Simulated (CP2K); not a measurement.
# CH8BNO (SMILES C[BH-]([NH3+])O) at GFN2-xTB, part 2 of 2

CP2K 2026.2. Earlier steps stand in the parts before.

### Step 3. The distorted shape, same level

The input, job.inp:

```
&FORCE_EVAL
 METHOD Quickstep
 &DFT
  # Quickstep
  &QS
   METHOD XTB
   EPS_DEFAULT 1.0E-10
   &XTB
    GFN_TYPE TBLITE
    &TBLITE
     METHOD GFN2
    &END TBLITE
    CHECK_ATOMIC_CHARGES F
   &END XTB
  &END QS
  &POISSON
   PERIODIC NONE
   POISSON_SOLVER ANALYTIC
  &END POISSON
  # self-consistent field
  &SCF
   SCF_GUESS ATOMIC
   EPS_SCF 1.0E-06
   MAX_SCF 150
   ADDED_MOS 2
   &DIAGONALIZATION
    ALGORITHM STANDARD
   &END DIAGONALIZATION
   &MIXING
    METHOD DIRECT_P_MIXING
    ALPHA 0.4
   &END MIXING
  &END SCF
  &PRINT
   &MOMENTS
    PERIODIC F
    REFERENCE COM
    MAX_MOMENT 1
   &END MOMENTS
   &MO ON
    ENERGIES T
    OCCUPATION_NUMBERS T
    NDIGITS 6
    &EACH
     QS_SCF 0
    &END EACH
    ADD_LAST NUMERIC
   &END MO
   &HIRSHFELD OFF
   &END HIRSHFELD
  &END PRINT
 &END DFT
 # structure
 &SUBSYS
  &CELL
   ABC 19.5 19.6 19.7
   PERIODIC NONE
  &END CELL
  &COORD
   UNIT bohr
   C     -1.6498651     1.7458745    -1.1901212
   B     -1.1474058    -0.8799377     0.2791598
   N      2.0907911    -1.5148668    -0.5248431
   O     -1.0565289    -0.6189288     2.9335447
   H     -1.2885305     1.6094741    -3.2115045
   H     -3.6125913     2.3114317    -0.9717444
   H     -0.2775252     3.5881553    -0.2917359
   H     -2.1912527    -2.7094761    -0.5442506
   H      2.3036121    -1.4792455    -2.4247170
   H      2.6596365    -3.1947011     0.1938576
   H      3.0646804    -0.0834371     0.2903848
   H     -1.4106635    -2.1514778     3.8151397
  &END COORD
  &TOPOLOGY
   &CENTER_COORDINATES
   &END CENTER_COORDINATES
  &END TOPOLOGY
 &END SUBSYS
 # extra output
 &PRINT
  &FORCES ON
  &END FORCES
 &END PRINT
&END FORCE_EVAL

&GLOBAL
 PROJECT_NAME job
 RUN_TYPE ENERGY_FORCE
 PRINT_LEVEL MEDIUM
&END GLOBAL
```

Started as:

```bash
$ OMP_NUM_THREADS=1 cp2k.psmp -i job.inp > job.out 2>&1
```

The program printed:

```text
CP2K| version string:                                       CP2K version 2026.2
 CP2K| Input file name                                                   job.inp

 GLOBAL| Basis set file name                                           BASIS_SET
 GLOBAL| Potential file name                                           POTENTIAL
 GLOBAL| Coordinate file name                                      __STD_INPUT__
 GLOBAL| Method name                                                        CP2K
 GLOBAL| Project name                                                        job
 GLOBAL| Run type                                                   ENERGY_FORCE
 GLOBAL| FFT library                                                       FFTW3
 GLOBAL| Diagonalization library                                       ScaLAPACK
 GLOBAL| Global print level                                               MEDIUM
 GLOBAL| Total number of message passing processes                             1
 GLOBAL| Number of threads for this process                                    1
 GLOBAL| CPU model name           Intel(R) Xeon(R) Platinum 8259CL CPU @ 2.50GHz

 CELL| Volume [angstrom^3]:                                          7529.340000
 CELL| Vector a [angstrom]:      19.500     0.000     0.000   |a| =    19.500000
 CELL| Vector b [angstrom]:       0.000    19.600     0.000   |b| =    19.600000
 CELL| Vector c [angstrom]:       0.000     0.000    19.700   |c| =    19.700000
 CELL| Angle (b,c), alpha [degree]:                                    90.000000
 CELL| Angle (a,c), beta  [degree]:                                    90.000000
 CELL| Angle (a,b), gamma [degree]:                                    90.000000
 CELL| Numerically orthorhombic:                                             YES
 CELL| Periodicity                                                          NONE

 GENERATE|  Preliminary Number of Bonds generated:                             0
 GENERATE|  Achieved consistency in connectivity generation.

                  #####   #####        #     #   #     #       #
                 #     # #     #      #    ##### #     #   # #####  ####
                 #     # #           #       #   ###   #       #   #    #
                 #     #  #####     #        #   #  #  #   #   #   ######
                 #   # #       #   #         #   #   # #   #   #   #
                 #    #  #     #  #          #   #  #  # # #   #    #   #
                  #### #  #####  #           #   ###   ##  #   #     ###

                                   GFN2-xTB
                                 Version 0.0

 xTB| Parameter file                                             xTB1_parameters
 xTB| Basis expansion STO-NG                                                   6
 xTB| Basis expansion STO-NG for Hydrogen                                      4
 xTB| Repulsive pair potential accuracy                               0.1000E-09
 xTB| Repulsive enhancement factor                                      0.000000
 xTB| Halogen interaction potential                                            T
 xTB| Halogen interaction potential cutoff radius                         20.000
 xTB| Nonbonded interactions                                                   F
 xTB| vdW potential type:                                              DFTD3(BJ)
 xTB| D3 Dispersion: Parameter                                         dftd3.dat
 xTB| Huckel constants ks kp kd                        1.850     2.250     2.000
 xTB| Huckel constants ksp k2sh                                  2.080     2.850
 xTB| Mataga-Nishimoto exponent                                            2.000
 xTB| Repulsion potential exponent                                         1.500
 xTB| Coordination number scaling kcn(s) kcn(p) kc     0.006    -0.003    -0.005
 xTB| Electronegativity scaling                                           -0.007
 xTB| Halogen potential scaling kxr kx2                          1.300     0.440
 xTB| SCC mixer:                                                       AUTO
 xTB| tblite accuracy:                                                 1.000E+00
 xTB| tblite SCC mixer damping:                                            0.400
 xTB| tblite SCC mixer iterations:                                           250
 xTB| tblite SCC mixer memory:                                               250
 xTB| tblite SCC mixer solver:                                         GVD
 xTB| tblite SCC mixer omega0:                                         1.000E-02
 xTB| tblite SCC mixer min weight:                                     1.000E+00
 xTB| tblite SCC mixer max weight:                                     1.000E+05
 xTB| tblite SCC mixer weight factor:                                  1.000E-02

 ATOMIC KIND INFORMATION

  1. Atomic kind: C                                     Number of atoms:       1

     Orbital Basis Set                                                 C _STO-4G

       Number of orbital shell sets:                                           2
       Number of orbital shells:                                               2
       Number of primitive Cartesian functions:                                8
       Number of Cartesian basis functions:                                    4
       Number of spherical basis functions:                                    4
       Norm type:                                                              3

     AE Potential information for                                         Carbon
       Gaussian exponent of the core charge distribution:               3.373250
       Electronic configuration (s p d ...):                       2   2   0   0

[... 112 lines left out ...]
 PW_GRID|   Bounds   2             -9       8                Points:          18
 PW_GRID|   Bounds   3             -9       8                Points:          18
 PW_GRID| Volume element (a.u.^3)   8.712         Volume (a.u.^3)     50810.5055
 PW_GRID| Grid span                                                    FULLSPACE

 POISSON| Solver                                                        ANALYTIC
 POISSON| Periodicity                                                       NONE

 Extrapolation method: initial_guess

 Number of electrons:                                                         26
 Number of occupied orbitals:                                                 13
 Number of molecular orbitals:                                                24

 Number of orbital functions:                                                 24
 Number of independent orbital functions:                                     24

 SCF WAVEFUNCTION OPTIMIZATION

  Step     Update method      Time    Convergence         Total energy    Change
  ------------------------------------------------------------------------------
     1 TBLite/Diag 0.40E+00    0.0     0.84247012       -13.7395828518 -1.37E+01
     2 TBLite/Diag 0.40E+00    0.0     0.82265972       -14.2747503837 -5.35E-01
     3 TBLite/Diag 0.40E+00    0.0     0.21924116       -14.4364661223 -1.62E-01
     4 TBLite/Diag 0.40E+00    0.0     0.01577403       -14.4372416446 -7.76E-04
     5 TBLite/Diag 0.40E+00    0.0     0.01107433       -14.4373090951 -6.75E-05
     6 TBLite/Diag 0.40E+00    0.0     0.00181992       -14.4373241839 -1.51E-05
     7 TBLite/Diag 0.40E+00    0.0     0.00117916       -14.4373245709 -3.87E-07
     8 TBLite/Diag 0.40E+00    0.0     0.00025395       -14.4373249578 -3.87E-07
     9 TBLite/Diag 0.40E+00    0.0     0.00010189       -14.4373249731 -1.53E-08
    10 TBLite/Diag 0.40E+00    0.0     0.00001458       -14.4373249737 -5.59E-10
    11 TBLite/Diag 0.40E+00    0.0     0.00001315       -14.4373249740 -3.35E-10
    12 TBLite/Diag 0.40E+00    0.0     0.00000462       -14.4373249741 -6.77E-11
    13 TBLite/Diag 0.40E+00    0.0     0.00000050       -14.4373249741 -6.55E-13

  *** SCF run converged in    13 steps ***

  Core Hamiltonian energy:                                    -14.66209223103998
  Repulsive potential energy:                                   0.13912623516755
  Electrostatic energy:                                         0.09086739438336
  Self-consistent dispersion energy:                           -0.00523196506891
  Non-self consistent dispersion energy:                        0.00000559248119
  Correction for halogen bonding:                               0.00000000000000
  Electronic entropic energy:                                  -0.00000000000000
  Fermi energy:                                                -0.07991341528626

  Total energy:                                               -14.43732497407678
  Total energy (extrapolated to T->0):                        -14.43732497407678

 MULLIKEN POPULATION ANALYSIS

  # Atom   Element   Kind        Atomic population                    Net charge
       1     C          1                 4.163879                     -0.163879
       2     B          2                 2.697016                      0.302984
       3     N          3                 5.290591                     -0.290591
[... 8 lines of this table left out ...]
      12     H          5                 0.738511                      0.261489
 # Total charge                          26.000000                     -0.000000

 TB_DIPOLE| Dipole type                                             non-periodic
 TB_DIPOLE| Ref. Point [Bohr]      18.36051053      17.96472798      18.72481713
 TB_DIPOLE| Moment [a.u.]           1.41486920      -0.90025307      -0.43416286
 TB_DIPOLE| Moment [Debye]          3.59623846      -2.28821484      -1.10353180
 TB_DIPOLE| Derivative [a.u.]       0.00000000       0.00000000       0.00000000

 MO| EIGENVALUES AND OCCUPATION NUMBERS
 MO|
 MO|  Index      Eigenvalue [a.u.]        Eigenvalue [eV]             Occupation
 MO|      1              -0.645181             -17.556279               2.000000
 MO|      2              -0.625062             -17.008790               2.000000
 MO|      3              -0.559861             -15.234598               2.000000
[... 20 lines of this table left out ...]
 MO|     24               0.441837              12.023008               0.000000
 MO| Sum:                                                              26.000000
 MO| E(Fermi):           -0.079913 a.u.         -2.174555 eV
 MO| Band gap:            0.316012 a.u.          8.599125 eV

 ENERGY| Total FORCE_EVAL ( QS ) energy [hartree]            -14.437324974076780

 FORCES| Atomic forces [hartree/bohr]
 FORCES|   Atom     x               y               z               |f|
 FORCES|      1  3.12040279E-02  4.03861393E-02  2.18313359E-02   5.55098085E-02
 FORCES|      2  2.99891994E-03  3.60168453E-03  1.76878823E-03   5.00941754E-03
 FORCES|      3 -1.76120596E-04 -7.09089904E-04 -1.59156825E-04   7.47768582E-04
[... 9 lines of this table left out ...]
 FORCES| Sum     4.28937484E-17 -1.22948526E-16 -1.33817653E-16
 FORCES| Total atomic force                                       1.86717375E-16

 MEMORY| Estimated peak process memory [MiB]                                 189

 -------------------------------------------------------------------------------
 ----                             MULTIGRID INFO                            ----
 -------------------------------------------------------------------------------
 total grid count     :          1260              cutoff [a.u.]            1.00

 -------------------------------------------------------------------------------
 -                                                                             -
 -                                T I M I N G                                  -
 -                                                                             -
 -------------------------------------------------------------------------------
 SUBROUTINE                       CALLS  ASD         SELF TIME        TOTAL TIME
                                MAXIMUM       AVERAGE  MAXIMUM  AVERAGE  MAXIMUM
 CP2K                                 1  1.0    0.007    0.007    0.105    0.105
 qs_forces                            1  2.0    0.000    0.000    0.087    0.087
 qs_energies                          1  3.0    0.000    0.000    0.079    0.079
 scf_env_do_scf                       1  4.0    0.000    0.000    0.070    0.070
 scf_env_do_scf_inner_loop           13  5.0    0.008    0.008    0.070    0.070
 qs_scf_new_mos                      13  6.0    0.000    0.000    0.044    0.044
 cp_dbcsr_plus_fm_fm_t               15  7.9    0.000    0.000    0.023    0.023
 calculate_dm_sparse                 14  7.0    0.000    0.000    0.022    0.022
 dbcsr_multiply_generic              15  8.9    0.001    0.001    0.017    0.017
 rebuild_ks_matrix                   14  6.8    0.000    0.000    0.016    0.016
 build_tblite_ks_matrix              14  7.8    0.015    0.015    0.016    0.016
 qs_ks_update_qs_env                 13  6.0    0.000    0.000    0.014    0.014
 copy_dbcsr_to_fm                    27  7.4    0.001    0.001    0.013    0.013
 dbcsr_complete_redistribute         57  9.2    0.005    0.005    0.012    0.012
 make_m2s                            30  9.9    0.000    0.000    0.009    0.009
 -------------------------------------------------------------------------------

 -------------------------------------------------------------------------------
```

Wall time 1.5 s (1 thread of Intel Xeon Platinum 8259CL at 2.50GHz (Skylake/Cascade Lake), shared host); peak memory 0.19 GiB.

### Step 4. Summary of results

The summary covers parts 1 to 2.

At GFN2-xTB:

| quantity | value |
| --- | --- |
| first shape: total energy | -14.45534 Eh |
| first shape: dipole moment (from atomic charges alone) | 4.37 D |
| first shape: HOMO energy | -9.81 eV |
| first shape: LUMO energy | -1.19 eV |
| first shape: HOMO–LUMO gap | 8.62 eV |
| first shape: largest force on an atom | 0.017 eV/Å |
| distorted shape: total energy | -14.43732 Eh |
| distorted shape: dipole moment (from atomic charges alone) | 4.40 D |
| distorted shape: HOMO energy | -9.88 eV |
| distorted shape: LUMO energy | -1.28 eV |
| distorted shape: HOMO–LUMO gap | 8.60 eV |
| distorted shape: largest force on an atom | 3.623 eV/Å |
| energy change with the C1–H7 bond stretched from 1.088 to 1.305 Å | 0.490 eV |

**Reading.** With the C1–H7 bond stretched from 1.088 to 1.305 Å the energy rises by 0.49 eV (47.3 kJ/mol). The dipole (first shape) comes from point charges on the atoms alone, without atomic dipoles, so it is partial. The dipole (distorted shape) comes from point charges on the atoms alone, without atomic dipoles, so it is partial.
